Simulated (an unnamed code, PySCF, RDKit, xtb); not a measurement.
# Isomers of BCCl2F3, a sample narrowed down, part 2 of 2

A sample of isomers of BCCl2F3 is drawn. Aim: find which of them has the lowest free energy at 298.15 K, then its properties. The sample is small against all isomers, and the most stable one of this formula need not be in it. One structure proposed beforehand is put among the starts (marked given), to see whether the search confirms or beats it.

xtb, the unnamed code and PySCF; isolated molecules.

## (12) Putting it together

Energies in kcal/mol from c345b; G adds the thermal terms to the CCSD(T)/def2-SVP + MP2/def2-TZVPP - MP2/def2-SVP energy. The columns left of the relaxed level are at the tight-binding geometries.

```csv
label,SMILES,spin,GFN2-xTB,HF/STO-3G,r2SCAN-D4/def2-SVP,PBE0-D4/def2-SVP,HF/def2-SVP,MP2/def2-SVP,CCSD(T)/def2-SVP + MP2/def2-TZVPP - MP2/def2-SVP,G,share at equilibrium,T1
c345b,FB(F)C(F)(Cl)Cl,singlet,0.0,0.0,0.0,0.0,0.0,0.0,0.0,0.0,100.0 %,0.012
c370a,FB(Cl)C(F)(F)Cl,singlet,8.9,9.7,7.8,7.0,6.8,9.2,11.1,11.8,< 0.1 %,0.013
c843a,FC(F)(F)B(Cl)Cl,singlet,13.2,25.5,13.4,11.2,8.7,13.3,18.0,18.8,< 0.1 %,0.013
```

Lowest found: c345b, `FB(F)C(F)(Cl)Cl`, a singlet of point group C1. Bond lengths: C1–B2 1.595 Å, C1–Cl3 1.784 Å, C1–Cl4 1.777 Å, B2–F5 1.308 Å, B2–F6 1.307 Å, C1–F7 1.337 Å. Angles: C1–B2–F5 119.6°, C1–B2–F6 120.5°, F5–B2–F6 120.0°, B2–C1–Cl3 106.9°, B2–C1–Cl4 109.1°, B2–C1–F7 112.3°, Cl3–C1–Cl4 111.0°, Cl3–C1–F7 108.7°, Cl4–C1–F7 108.9°.

```xyz
7

C    -0.2042    0.8973   -0.1221
B     0.5484    1.9734   -1.0280
Cl   -0.2128    1.5360    1.5436
Cl    0.6709   -0.6475   -0.2061
F    -0.1126    2.6073   -1.9615
F     1.8154    2.2295   -0.8375
F    -1.4677    0.7005   -0.5129
```

## (13) Density, orbitals and dipole (PBE0/def2-SVPD)

The input, input.yaml:

```yaml
basis:
  gaussian:
    orbitals: def2-SVPD
crystal:
  periodic: [false, false, false]
  atoms:
    - {symbol: C, position_ang: [-0.204213, 0.897301, -0.122110]}
    - {symbol: B, position_ang: [0.548443, 1.973423, -1.028038]}
    - {symbol: Cl, position_ang: [-0.212794, 1.536002, 1.543590]}
    - {symbol: Cl, position_ang: [0.670918, -0.647513, -0.206143]}
    - {symbol: F, position_ang: [-0.112607, 2.607266, -1.961499]}
    - {symbol: F, position_ang: [1.815375, 2.229479, -0.837481]}
    - {symbol: F, position_ang: [-1.467714, 0.700476, -0.512882]}
hamiltonian:
  xc: pbe0
output:
  forces: true
  orbitals: {seedname: orbitals}
```

Command:

```console
$ dft run input.yaml --threads 2 --pin off --max-ram 5220MiB --events-out events.jsonl --progress --plain --runs-dir runs
```

Standard output (excerpt; [...] marks lines left out):

```text
Warning: RAYON_NUM_THREADS=2 ignored (pool sized by the plan → 2); use --threads N
Functional definition: PBE0
  name "PBE0"
[...]
1455 factors; their error is unknown
[...]
mean field -34879.64262164 eV, -1281.8032240743 hartree, gradient 1.5e-5 eV, S^2 0.000000; 0 other end points of the search recorded, 0 dependent functions left out
[...]
reference -34879.64266222 eV, -1281.8032255658 hartree; 36, 36 occupied and 127, 127 virtual orbitals, 1455 factors
Total energy: -34879.64266222 eV, -1281.8032255658 hartree
Atom 0 at    -0.204213     0.897301    -0.122110 Å, force     0.155920     0.050656     0.029653 eV/Å
Atom 1 at     0.548443     1.973423    -1.028038 Å, force    -0.029187    -0.026225     0.014997 eV/Å
Atom 2 at    -0.212794     1.536002     1.543590 Å, force    -0.034376    -0.033879     0.012760 eV/Å
Atom 3 at     0.670918    -0.647513    -0.206143 Å, force    -0.035185    -0.026305     0.016274 eV/Å
Atom 4 at    -0.112607     2.607266    -1.961499 Å, force    -0.086129     0.063808    -0.106569 eV/Å
Atom 5 at     1.815375     2.229479    -0.837481 Å, force     0.162530     0.029758     0.028140 eV/Å
Atom 6 at    -1.467714     0.700476    -0.512882 Å, force    -0.133573    -0.057812     0.004746 eV/Å
Dipole moment:     0.060503     0.017566    -0.001931 e Å
```

Run time: 5.7 s. Hardware: 2 threads of Intel Xeon Platinum 8259CL at 2.50GHz (Skylake/Cascade Lake), shared host; peak memory 0.5 GiB.

## (14) Frequencies after a tight-binding relaxation (GFN2-xTB)

The input, start.xyz:

```xyz
7
c345b
C     -0.204213     0.897301    -0.122110
B      0.548443     1.973423    -1.028038
Cl    -0.212794     1.536002     1.543590
Cl     0.670918    -0.647513    -0.206143
F     -0.112607     2.607266    -1.961499
F      1.815375     2.229479    -0.837481
F     -1.467714     0.700476    -0.512882
```

Command:

```console
$ xtb start.xyz --gfn 2 --ohess tight
```

Standard output (excerpt; [...] marks lines left out):

```text
* xtb version 6.7.1
[...]
          :  # basis functions                  40          :
[...]
          :  # electrons                        42          :
[...]
          :  Hamiltonian                  GFN2-xTB          :
[...]
          :  net charge                          0          :
          :  unpaired electrons                  0          :
[...]
   *** convergence criteria satisfied after 14 iterations ***
[...]
   *** GEOMETRY OPTIMIZATION CONVERGED AFTER 7 ITERATIONS ***
[...]
   *** convergence criteria satisfied after 3 iterations ***
[...]
         ::                     SUMMARY                     ::
         :::::::::::::::::::::::::::::::::::::::::::::::::::::
         :: total energy             -26.744198715682 Eh    ::
         :: gradient norm              0.000190159792 Eh/a0 ::
         :: HOMO-LUMO gap              4.175316428196 eV    ::
         ::.................................................::
         :: SCC energy               -26.806225064866 Eh    ::
         :: -> isotropic ES            0.068683444853 Eh    ::
         :: -> anisotropic ES          0.001949960776 Eh    ::
         :: -> anisotropic XC         -0.009715865125 Eh    ::
         :: -> dispersion             -0.005354265864 Eh    ::
         :: repulsion energy           0.062026349183 Eh    ::
         :: add. restraining           0.000000000000 Eh    ::
         :: total charge              -0.000000000000 e     ::
         :::::::::::::::::::::::::::::::::::::::::::::::::::::
[...]
        21        2.0000           -0.4589807             -12.4895 (HOMO)
        22                         -0.3055398              -8.3142 (LUMO)
[...]
     #   Z          covCN         q      C6AA      α(0)
     1   6 C        3.451     0.217    19.278     6.639
     2   5 B        2.375     0.535    19.064     8.188
     3  17 Cl       1.071    -0.093   102.064    15.456
     4  17 Cl       1.064    -0.094   102.096    15.459
     5   9 F        0.723    -0.191    11.152     3.944
     6   9 F        0.723    -0.198    11.223     3.956
     7   9 F        0.845    -0.176    10.987     3.916
[...]
          | TOTAL ENERGY              -26.744198715761 Eh   |
          | TOTAL ENTHALPY            -26.716975302591 Eh   |
          | TOTAL FREE ENERGY         -26.759690763787 Eh   |
          | GRADIENT NORM               0.000189600952 Eh/α |
[...]
```

## (15) Electronic excitations (TD-PBE0/def2-SVPD)

An in-house driver calls PySCF's response routines at TD-PBE0/def2-SVPD; it has no typed input.

Standard output:

```text
coarse grid: 8680 points
cycle   1  E = -1281.5397838597  dE =  9.721e-01  |g| = 8.033e-01  |ddm| = 3.975e+00
cycle   2  E = -1281.3114499872  dE =  2.283e-01  |g| = 1.384e+00  |ddm| = 2.078e+00
cycle   3  E = -1281.6665981071  dE = -3.551e-01  |g| = 4.582e-02  |ddm| = 1.244e+00
cycle   4  E = -1281.6667501703  dE = -1.521e-04  |g| = 3.845e-02  |ddm| = 1.194e-01
cycle   5  E = -1281.6670824452  dE = -3.323e-04  |g| = 6.551e-03  |ddm| = 5.258e-02
cycle   6  E = -1281.6670903034  dE = -7.858e-06  |g| = 1.185e-03  |ddm| = 9.643e-03
final grid: 80720 points
cycle   7  E = -1281.8032414495  dE = -4.128e-05  |g| = 4.225e-03  |ddm| = 5.508e-02
cycle   8  E = -1281.8032376599  dE =  3.790e-06  |g| = 6.115e-03  |ddm| = 1.089e-02
cycle   9  E = -1281.8032452043  dE = -7.544e-06  |g| = 5.541e-04  |ddm| = 6.134e-03
cycle  10  E = -1281.8032452665  dE = -6.219e-08  |g| = 1.564e-04  |ddm| = 1.174e-03
cycle  11  E = -1281.8032452704  dE = -3.881e-09  |g| = 6.660e-05  |ddm| = 2.096e-04
cycle  12  E = -1281.8032452711  dE = -7.215e-10  |g| = 1.113e-05  |ddm| = 6.718e-05
converged SCF energy = -1281.8032452711

Static polarisability (au): isotropic 55.051, principal 48.337 54.867 61.948

Singlet excitations
state   eV       nm        f      main configurations
  1   6.6137    187.5   0.01264   H-1->L 0.75, H->L 0.15
  2   6.6462    186.5   0.01393   H->L 0.69, H-1->L 0.22
  3   6.9249    179.0   0.00987   H->L+1 0.72, H-2->L 0.23
  4   7.0787    175.2   0.02893   H-1->L+1 0.66, H-2->L+1 0.12
  5   7.1073    174.4   0.01185   H-2->L 0.74, H->L+1 0.22
  6   7.4433    166.6   0.02739   H-2->L+1 0.81
  7   7.6045    163.0   0.03073   H-3->L 0.85
  8   7.8972    157.0   0.00041   H-3->L+1 0.95

Triplet excitations (Tamm-Dancoff, eV): 5.8028 6.1690 6.2040
```

The roots found:

```csv
excited state,energy (eV),strength
1,6.614,0.0126
2,6.646,0.0139
3,6.925,0.0099
4,7.079,0.0289
5,7.107,0.0118
6,7.443,0.0274
7,7.604,0.0307
8,7.897,0.0004
```

## (16) NMR shieldings (GIAO PBE0/pcSseg-1)

An in-house driver calls PySCF's response routines at GIAO PBE0/pcSseg-1; it has no typed input.

Standard output:

```text
coarse grid: 8680 points
cycle   1  E = -1282.0731515795  dE =  1.022e+00  |g| = 8.678e-01  |ddm| = 2.465e+00
cycle   2  E = -1281.8241248407  dE =  2.490e-01  |g| = 1.496e+00  |ddm| = 1.317e+00
cycle   3  E = -1282.2126354665  dE = -3.885e-01  |g| = 4.912e-02  |ddm| = 8.579e-01
cycle   4  E = -1282.2127353151  dE = -9.985e-05  |g| = 4.177e-02  |ddm| = 6.316e-02
cycle   5  E = -1282.2131021636  dE = -3.668e-04  |g| = 6.679e-03  |ddm| = 3.271e-02
cycle   6  E = -1282.2131095107  dE = -7.347e-06  |g| = 1.359e-03  |ddm| = 6.021e-03
final grid: 80720 points
cycle   7  E = -1282.2671547764  dE = -6.485e-05  |g| = 5.206e-03  |ddm| = 1.732e-02
cycle   8  E = -1282.2671515447  dE =  3.232e-06  |g| = 6.305e-03  |ddm| = 6.497e-03
cycle   9  E = -1282.2671587068  dE = -7.162e-06  |g| = 1.078e-03  |ddm| = 4.245e-03
cycle  10  E = -1282.2671588863  dE = -1.795e-07  |g| = 2.484e-04  |ddm| = 8.088e-04
cycle  11  E = -1282.2671588951  dE = -8.804e-09  |g| = 6.557e-05  |ddm| = 1.496e-04
cycle  12  E = -1282.2671588958  dE = -6.451e-10  |g| = 1.075e-05  |ddm| = 4.130e-05
converged SCF energy = -1282.2671588958

GIAO shielding tensors (ppm)
atom      isotropic    diamagn.    paramagn.     s11        s22        s33       span
  0 C       65.096     240.717    -175.621     35.562     63.191     96.533     60.971
  1 B       82.158     194.447    -112.289     77.375     82.633     86.464      9.089
  2 Cl     569.289    1145.451    -576.162    222.330    520.060    965.477    743.147
  3 Cl     574.690    1146.756    -572.066    236.816    519.113    968.141    731.325
  4 F      259.789     464.202    -204.412     94.631    291.477    393.260    298.628
  5 F      261.648     465.561    -203.913    102.478    300.890    381.576    279.098
  6 F      266.743     472.990    -206.247    171.480    296.042    332.707    161.226
```

Isotropic shieldings, averaged over atoms that the bond graph makes equivalent (absolute, not shifts):

```csv
atoms,shielding (ppm)
C1,65.1
B2,82.2
"Cl3, Cl4",572.0
"F5, F6",260.7
F7,266.7
```

## (17) The cation at the same geometry (PBE0/def2-SVPD)

input.yaml: that of step 13 with these lines changed.

```diff
@@ -1,4 +1 @@
-basis:
-  gaussian:
-    orbitals: def2-SVPD
 crystal:
@@ -13,6 +10,6 @@
     - {symbol: F, position_ang: [-1.467714, 0.700476, -0.512882]}
-hamiltonian:
-  xc: pbe0
-output:
-  forces: true
-  orbitals: {seedname: orbitals}
+basis:
+  gaussian: {orbitals: def2-SVPD}
+hamiltonian: {xc: pbe0}
+magnetization: {spin_polarized: true, initial_magnetization: 1}
+total_charge: 1
```

Command:

```console
$ dft run input.yaml --threads 2 --pin off --max-ram 5220MiB --events-out events.jsonl --progress --plain --runs-dir runs
```

Standard output:

```text
Warning: RAYON_NUM_THREADS=2 ignored (pool sized by the plan → 2); use --threads N
[... 2 set-up lines as earlier in the session ...]
  parameter a = 0.25
  parameter kappa = 0.804
  parameter beta = 0.06672455060314922
  exchange = (1 - a)*pbe_x(kappa = kappa, mu = beta*pi^2/3) + a*exact_x
  correlation = pbe_c(beta = beta)
1455 factors; their error is unknown
mean field evaluation 1: about -34859.8729 eV, gradient 4.8e1 eV
mean field evaluation 2: about -34830.9148 eV, gradient 9.7e1 eV
mean field evaluation 4: about -34867.4220 eV, gradient 5.7e0 eV
mean field evaluation 8: about -34867.5609 eV, gradient 1.3e-1 eV
mean field evaluation 16: about -34867.7956 eV, gradient 1.9e0 eV
mean field evaluation 32: about -34867.9087 eV, gradient 1.1e-6 eV
mean field -34867.90874787 eV, -1281.3720121667 hartree, gradient 1.1e-6 eV, S^2 0.756764; 6 other end points of the search recorded, 0 dependent functions left out
reference -34867.90879428 eV, -1281.3720138722 hartree; 36, 35 occupied and 127, 128 virtual orbitals, 1455 factors
Total energy: -34867.90879428 eV, -1281.3720138722 hartree
```

Wall time 35 s (2 threads of Intel Xeon Platinum 8259CL at 2.50GHz (Skylake/Cascade Lake), shared host); peak memory 0.98 GiB.

Difference from the parent: 11.73 eV.

## (18) The anion at the same geometry (PBE0/def2-SVPD)

input.yaml: that of step 17 with these lines changed.

```diff
@@ -12,4 +12,5 @@
   gaussian: {orbitals: def2-SVPD}
-hamiltonian: {xc: pbe0}
+total_charge: -1
 magnetization: {spin_polarized: true, initial_magnetization: 1}
-total_charge: 1
+hamiltonian: {xc: {name: PBE0}}
+scf: {lower_state_search: "off"}
```

Command:

```console
$ dft run input.yaml --threads 2 --pin off --max-ram 5220MiB --events-out events.jsonl --progress --plain --runs-dir runs
```

Standard output (excerpt; [...] marks lines left out):

```text
Warning: RAYON_NUM_THREADS=2 ignored (pool sized by the plan → 2); use --threads N
[... 2 set-up lines as earlier in the session ...]
[...]
1455 factors; their error is unknown
[...]
mean field -34879.25197996 eV, -1281.7888682574 hartree, gradient 2.3e-6 eV, S^2 0.753032; 0 other end points of the search recorded, 0 dependent functions left out
reference -34879.25201514 eV, -1281.7888695503 hartree; 37, 36 occupied and 126, 127 virtual orbitals, 1455 factors
Total energy: -34879.25201514 eV, -1281.7888695503 hartree
Checks for a lower state left out: stability, starts, cluster_reference, orbital_swaps, neighbouring_geometries, increment
```

It took 7.8 s on 2 threads of Intel Xeon Platinum 8259CL at 2.50GHz (Skylake/Cascade Lake), shared host; peak memory 0.58 GiB.

Parent less the species with the added electron: -0.39 eV. The extra electron isn't bound at this geometry, so the number measures the basis, not the molecule.

## (19) The triplet at the same geometry (PBE0/def2-SVPD)

input.yaml: that of step 18 with these lines changed.

```diff
@@ -11,6 +11,8 @@
 basis:
-  gaussian: {orbitals: def2-SVPD}
-total_charge: -1
-magnetization: {spin_polarized: true, initial_magnetization: 1}
-hamiltonian: {xc: {name: PBE0}}
-scf: {lower_state_search: "off"}
+  gaussian:
+    orbitals: def2-SVPD
+magnetization:
+  spin_polarized: true
+  initial_magnetization: 2
+hamiltonian:
+  xc: {name: PBE0}
```

Command:

```console
$ dft run input.yaml --threads 2 --pin off --max-ram 5220MiB --events-out events.jsonl --progress --plain --runs-dir runs
```

Standard output (excerpt; [...] marks lines left out):

```text
Warning: RAYON_NUM_THREADS=2 ignored (pool sized by the plan → 2); use --threads N
[... 7 set-up lines as earlier in the session ...]
1455 factors; their error is unknown
mean field evaluation 1: about -34868.9057 eV, gradient 3.2e1 eV
mean field evaluation 2: about -34844.3814 eV, gradient 7.6e1 eV
mean field evaluation 4: about -34872.6192 eV, gradient 6.5e0 eV
mean field evaluation 8: about -34873.0694 eV, gradient 1.3e0 eV
mean field evaluation 16: about -34873.7147 eV, gradient 5.1e-2 eV
mean field evaluation 32: about -34873.5672 eV, gradient 1.0e0 eV
mean field -34873.71474540 eV, -1281.5853786405 hartree, gradient 1.1e-5 eV, S^2 2.004783; 6 other end points of the search recorded, 0 dependent functions left out
reference -34873.71478507 eV, -1281.5853800983 hartree; 37, 35 occupied and 126, 128 virtual orbitals, 1455 factors
Total energy: -34873.71478507 eV, -1281.5853800983 hartree
```

It took 29 s on 2 threads of Intel Xeon Platinum 8259CL at 2.50GHz (Skylake/Cascade Lake), shared host; peak memory 0.99 GiB.

It lies 5.93 eV above the singlet.

## (20) What came out

The summary covers parts 1 to 2.

| quantity | value |
| --- | --- |
| lowest structure found | FB(F)C(F)(Cl)Cl, singlet, C1 |
| next finalist | FB(Cl)C(F)(F)Cl, singlet, 11.8 kcal/mol higher in G |
| share at equilibrium, among the finalists | 100.0 % |
| funnel | 8 starts, 6 minima at GFN2-xTB, 7 screening runs, 5 relaxed, 3 ranked |
| harmonic wavenumbers, lowest and highest (PBE0-D4/def2-SVP) | 8 and 1512 cm⁻¹ |
| rotational constants, same geometry | 0.06429, 0.04871, 0.04324 cm⁻¹ |
| dipole moment (PBE0/def2-SVPD) | 0.30 D |
| HOMO energy (PBE0/def2-SVPD) | -9.53 eV |
| LUMO energy (PBE0/def2-SVPD) | -1.49 eV |
| HOMO–LUMO gap (PBE0/def2-SVPD) | 8.04 eV |
| lowest excitation (TD-PBE0/def2-SVPD) | 6.61 eV (f = 0.013) |
| strongest of the states computed, same level | 7.60 eV (f = 0.031) |
| lowest triplet excitation, same level, Tamm-Dancoff | 5.80 eV |
| vertical ionisation energy | 11.73 eV |
| vertical electron affinity | -0.39 eV (unbound: the value depends on the basis) |
| vertical triplet less singlet | +5.93 eV |

**Reading.** The search ends on `FB(F)C(F)(Cl)Cl`. The margin of 11.8 kcal/mol over the next finalist is beyond the usual error of the last level; it says nothing of structures that weren't ranked. GFN2-xTB, HF/STO-3G, r2SCAN-D4/def2-SVP, PBE0-D4/def2-SVP, HF/def2-SVP and MP2/def2-SVP already put its bonding pattern lowest among the structures in one piece. One minimum inside the window was never screened. The search beats the structure proposed beforehand. Lowest found is not proven lowest: the search is finite, and each finalist counts with one conformer. Only 3 drawn patterns were tried, so whole families of isomers are missing, and the result ranks this sample alone.
